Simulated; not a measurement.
# Li2IF: a single-point run

Wanted: a converged single-point run for Li2IF, and a check of what comes out. The structure is shown as the input types it. The cell is built on a prototype (ordering on rocksalt) and needn't be the phase found in nature.

Method: density functional or hybrid calculation with the settings of its input, plane waves (as first typed).

3 further runs of the same task are left out: 1 for a known fault of the program, 2 that didn't finish.

## 1. The starting structure

Symmetry: R-3m, No. 166, trigonal system. Conventional cell: a = 3.772 Å, b = 3.772 Å, c = 17.176 Å, α = 90.00°, β = 90.00°, γ = 120.00°. F (site symmetry -3m) is surrounded by 6 Li at 2.42 Å. I (site symmetry -3m) has 6 Li at 2.83 Å as nearest neighbours. Li (site symmetry 3m) is surrounded by 3 F at 2.42 Å and 3 I at 2.83 Å.

Structure file:

```
CELL_PARAMETERS angstrom
1.88595 1.08886 5.72517
-1.88595 1.08886 5.72517
0.00000 -2.17771 5.72517
ATOMIC_POSITIONS crystal
F 0.00000 0.00000 0.00000
I 0.50000 0.50000 0.50000
Li 0.27200 0.27200 0.27200
Li 0.72800 0.72800 0.72800
```

## 2. The calculation

Contents of input.yaml:

```yaml
crystal:
  lattice:
    - [1.8859540696, 1.0888560897, 5.7251745259]
    - [-1.8859540696, 1.0888560897, 5.7251745259]
    - [0.0, -2.1777121796, 5.7251745258]
  atoms:
    - { symbol: F, position: [1.0, 0.0, 0.0] }
    - { symbol: I, position: [0.5, 0.5, 0.5] }
    - { symbol: Li, position: [0.2720042942, 0.2720042942, 0.2720042942] }
    - { symbol: Li, position: [0.7279957058, 0.7279957058, 0.7279957058] }
kpoints:
  mp_grid: { grid: [6, 6, 6] }
hamiltonian:
  xc: pbesol
scf:
  occupations: { method: fixed }
  n_extra_bands: 5
  max_iter: 50
output:
  forces: true
  stress: true
  eigenvalues: true
basis:
  ecutwfc: 120
```

Started as:

```bash
> dft run input.yaml --threads 4 --pin off --max-ram 3686MiB --backend cpu --events-out ev --progress --plain --runs-dir out
```

**Question.** How will this run end, and is anything wrong with its input?

The run converged and reported no error, with warnings (cutoff below recommended). It gives a pressure of -31 GPa, which is large.

Look at the input: basis.ecutwfc is 120. With so few plane waves the basis is incomplete by a wide margin. The potentials' recommended cutoff is 420 eV.

To check: delete basis.ecutwfc (the default then holds).

Timing: of two timed runs behind this (inputs of 4 atoms), the shorter took 0.49 s of wall time and the longer 1 s, on 4 threads (processor not recorded). For example: PBEsol single point, 1 s. The program was a development build.
